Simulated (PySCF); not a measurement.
# LiBr at other levels of theory, part 2 of 4

PySCF 2.14.0; each run moves one setting of the base script, with the edits that it forces.

## 3. SCF alone

Variant 1 changes step after the SCF: nevpt2 → none.

File input.py:

```python
from pyscf import gto, scf

mol = gto.M(
    atom='Li 0 0 0; Br 0 0 2.12',
    basis='aug-cc-pvdz',
    charge=0,
    spin=0,
    symmetry=True,
    verbose=4,
)
mf = scf.RHF(mol)
mf.kernel()
mf.dip_moment()
print('orbital energies (hartree):', mf.mo_energy[..., max(0, mol.nelec[1]-3):mol.nelec[0]+3].round(4))
```

On the command line:

```sh
python input.py
```

Output:

```text
PySCF version 2.14.0

[INPUT] verbose = 4
[INPUT] num. atoms = 2
[INPUT] num. electrons = 38
[INPUT] charge = 0
[INPUT] spin (= nelec alpha-beta = 2S) = 0
[INPUT] symmetry True subgroup None
[INPUT] Mole.unit = angstrom
[INPUT] Symbol           X                Y                Z      unit          X                Y                Z       unit  Magmom
[INPUT]  1 Li     0.000000000000   0.000000000000   0.000000000000 AA    0.000000000000   0.000000000000   0.000000000000 Bohr   0.0
[INPUT]  2 Br     0.000000000000   0.000000000000   2.120000000000 AA    0.000000000000   0.000000000000   4.006219384078 Bohr   0.0

nuclear repulsion = 26.2092486540566
point group symmetry = Coov
symmetry origin: [0.         0.         3.68993891]
symmetry axis x: [1. 0. 0.]
symmetry axis y: [0. 1. 0.]
symmetry axis z: [0. 0. 1.]
num. orbitals of irrep A1 = 23
num. orbitals of irrep E1x = 13
num. orbitals of irrep E1y = 13
num. orbitals of irrep E2x = 5
num. orbitals of irrep E2y = 5
number of shells = 17
number of NR pGTOs = 121
number of NR cGTOs = 59
basis = aug-cc-pvdz
ecp = {}

******** <class 'pyscf.scf.hf_symm.SymAdaptedRHF'> ********
method = SymAdaptedRHF
initial guess = minao
damping factor = 0
level_shift factor = 0
DIIS = <class 'pyscf.scf.diis.CDIIS'>
diis_start_cycle = 1
diis_space = 8
diis_damp = 0
SCF conv_tol = 1e-09
SCF conv_tol_grad = None
SCF max_cycles = 50
direct_scf = True
direct_scf_tol = 1e-13
Freeze 0 electrons in irreps []
    38 free electrons in irreps A1 E1x E1y E2x E2y
Set gradient conv threshold to 3.16228e-05
Initial guess from minao.
init E= -2578.73153070555
HOMO (E1y) = -0.420342379792233  LUMO (A1) = -0.0480348551141112  gap/eV = 10.13100
cycle= 1 E= -2579.90271307606  delta_E= -1.17  |g|= 0.22  |ddm|= 1.03
HOMO (E1y) = -0.31461465034438  LUMO (A1) = -0.0216795446774529  gap/eV = 7.97117
cycle= 2 E= -2579.92107574096  delta_E= -0.0184  |g|= 0.0946  |ddm|= 0.482
HOMO (E1y) = -0.353501496884101  LUMO (A1) = -0.0168943955592722  gap/eV = 9.15955
cycle= 3 E= -2579.92297911495  delta_E= -0.0019  |g|= 0.00939  |ddm|= 0.0943
HOMO (E1y) = -0.356997562575211  LUMO (A1) = -0.0158922022506724  gap/eV = 9.28195
cycle= 4 E= -2579.92307013085  delta_E= -9.1e-05  |g|= 0.00269  |ddm|= 0.0254
HOMO (E1y) = -0.356609995224214  LUMO (A1) = -0.0157662130570433  gap/eV = 9.27483
cycle= 5 E= -2579.92308232037  delta_E= -1.22e-05  |g|= 0.000705  |ddm|= 0.0084
HOMO (E1y) = -0.356528404546414  LUMO (A1) = -0.0157860261215264  gap/eV = 9.27207
cycle= 6 E= -2579.92308316985  delta_E= -8.49e-07  |g|= 0.000106  |ddm|= 0.00247
HOMO (E1y) = -0.356526445482528  LUMO (A1) = -0.0158029421877408  gap/eV = 9.27156
cycle= 7 E= -2579.92308318003  delta_E= -1.02e-08  |g|= 2.27e-05  |ddm|= 0.000275
HOMO (E1y) = -0.356524127210772  LUMO (A1) = -0.0158019165312944  gap/eV = 9.27152
cycle= 8 E= -2579.92308318036  delta_E= -3.3e-10  |g|= 4.74e-06  |ddm|= 4.46e-05
HOMO (E1y) = -0.356525205251965  LUMO (A1) = -0.0158019289155067  gap/eV = 9.27155
Extra cycle  E= -2579.92308318038  delta_E= -2.46e-11  |g|= 1.86e-06  |ddm|= 1.23e-05
converged SCF energy = -2579.92308318038
Dipole moment(X, Y, Z, Debye):  0.00000,  0.00000, -7.23309
orbital energies (hartree): [-0.3875 -0.3565 -0.3565 -0.0158  0.0122  0.0122]
```

Run time: 1.2 s. Hardware: 1 thread, shared host.

Outcome: E(SCF) = -2579.923083 Eh (no change), 8 cycles, μ = 7.23 D.

## 4. Frequency run

Variant 2 changes step after the SCF: nevpt2 → frequency.

File input.py:

```python
from pyscf import gto, scf
from pyscf.hessian import thermo

mol = gto.M(
    atom='Li 0 0 0; Br 0 0 2.12',
    basis='aug-cc-pvdz',
    charge=0,
    spin=0,
    symmetry=True,
    verbose=4,
)
mf = scf.RHF(mol)
mf.kernel()
hess = mf.Hessian().kernel()
print('wavenumber (cm^-1) =', thermo.harmonic_analysis(mol, hess)['freq_wavenumber'].round(1))
mf.dip_moment()
print('orbital energies (hartree):', mf.mo_energy[..., max(0, mol.nelec[1]-3):mol.nelec[0]+3].round(4))
```

On the command line:

```sh
python input.py
```

Output:

```text
PySCF version 2.14.0

[INPUT] verbose = 4
[INPUT] num. atoms = 2
[INPUT] num. electrons = 38
[INPUT] charge = 0
[INPUT] spin (= nelec alpha-beta = 2S) = 0
[INPUT] symmetry True subgroup None
[INPUT] Mole.unit = angstrom
[INPUT] Symbol           X                Y                Z      unit          X                Y                Z       unit  Magmom
[INPUT]  1 Li     0.000000000000   0.000000000000   0.000000000000 AA    0.000000000000   0.000000000000   0.000000000000 Bohr   0.0
[INPUT]  2 Br     0.000000000000   0.000000000000   2.120000000000 AA    0.000000000000   0.000000000000   4.006219384078 Bohr   0.0

nuclear repulsion = 26.2092486540566
point group symmetry = Coov
symmetry origin: [0.         0.         3.68993891]
symmetry axis x: [1. 0. 0.]
symmetry axis y: [0. 1. 0.]
symmetry axis z: [0. 0. 1.]
num. orbitals of irrep A1 = 23
num. orbitals of irrep E1x = 13
num. orbitals of irrep E1y = 13
num. orbitals of irrep E2x = 5
num. orbitals of irrep E2y = 5
number of shells = 17
number of NR pGTOs = 121
number of NR cGTOs = 59
basis = aug-cc-pvdz
ecp = {}

******** <class 'pyscf.scf.hf_symm.SymAdaptedRHF'> ********
method = SymAdaptedRHF
initial guess = minao
damping factor = 0
level_shift factor = 0
DIIS = <class 'pyscf.scf.diis.CDIIS'>
diis_start_cycle = 1
diis_space = 8
diis_damp = 0
SCF conv_tol = 1e-09
SCF conv_tol_grad = None
SCF max_cycles = 50
direct_scf = True
direct_scf_tol = 1e-13
Freeze 0 electrons in irreps []
    38 free electrons in irreps A1 E1x E1y E2x E2y
Set gradient conv threshold to 3.16228e-05
Initial guess from minao.
init E= -2578.73153070555
HOMO (E1y) = -0.420342379792233  LUMO (A1) = -0.0480348551141112  gap/eV = 10.13100
cycle= 1 E= -2579.90271307606  delta_E= -1.17  |g|= 0.22  |ddm|= 1.03
HOMO (E1y) = -0.31461465034438  LUMO (A1) = -0.0216795446774529  gap/eV = 7.97117
cycle= 2 E= -2579.92107574096  delta_E= -0.0184  |g|= 0.0946  |ddm|= 0.482
HOMO (E1y) = -0.353501496884101  LUMO (A1) = -0.0168943955592722  gap/eV = 9.15955
cycle= 3 E= -2579.92297911495  delta_E= -0.0019  |g|= 0.00939  |ddm|= 0.0943
HOMO (E1y) = -0.356997562575211  LUMO (A1) = -0.0158922022506724  gap/eV = 9.28195
cycle= 4 E= -2579.92307013085  delta_E= -9.1e-05  |g|= 0.00269  |ddm|= 0.0254
HOMO (E1y) = -0.356609995224214  LUMO (A1) = -0.0157662130570433  gap/eV = 9.27483
cycle= 5 E= -2579.92308232037  delta_E= -1.22e-05  |g|= 0.000705  |ddm|= 0.0084
HOMO (E1y) = -0.356528404546414  LUMO (A1) = -0.0157860261215264  gap/eV = 9.27207
cycle= 6 E= -2579.92308316985  delta_E= -8.49e-07  |g|= 0.000106  |ddm|= 0.00247
HOMO (E1y) = -0.356526445482528  LUMO (A1) = -0.0158029421877408  gap/eV = 9.27156
cycle= 7 E= -2579.92308318003  delta_E= -1.02e-08  |g|= 2.27e-05  |ddm|= 0.000275
HOMO (E1y) = -0.356524127210772  LUMO (A1) = -0.0158019165312944  gap/eV = 9.27152
cycle= 8 E= -2579.92308318036  delta_E= -3.3e-10  |g|= 4.74e-06  |ddm|= 4.46e-05
HOMO (E1y) = -0.356525205251965  LUMO (A1) = -0.0158019289155067  gap/eV = 9.27155
Extra cycle  E= -2579.92308318038  delta_E= -2.46e-11  |g|= 1.86e-06  |ddm|= 1.23e-05
converged SCF energy = -2579.92308318038
wavenumber (cm^-1) = [658.5]
Dipole moment(X, Y, Z, Debye):  0.00000,  0.00000, -7.23309
orbital energies (hartree): [-0.3875 -0.3565 -0.3565 -0.0158  0.0122  0.0122]
```

Wall time 20 s (1 thread, shared host).

Outcome: E(SCF) = -2579.923083 Eh (no change), 8 cycles, μ = 7.23 D, wavenumbers 658 cm⁻¹.

The bond length is a typed value, not an optimised one, so the wavenumber is not that of the minimum.

[end of part 2 of 4]
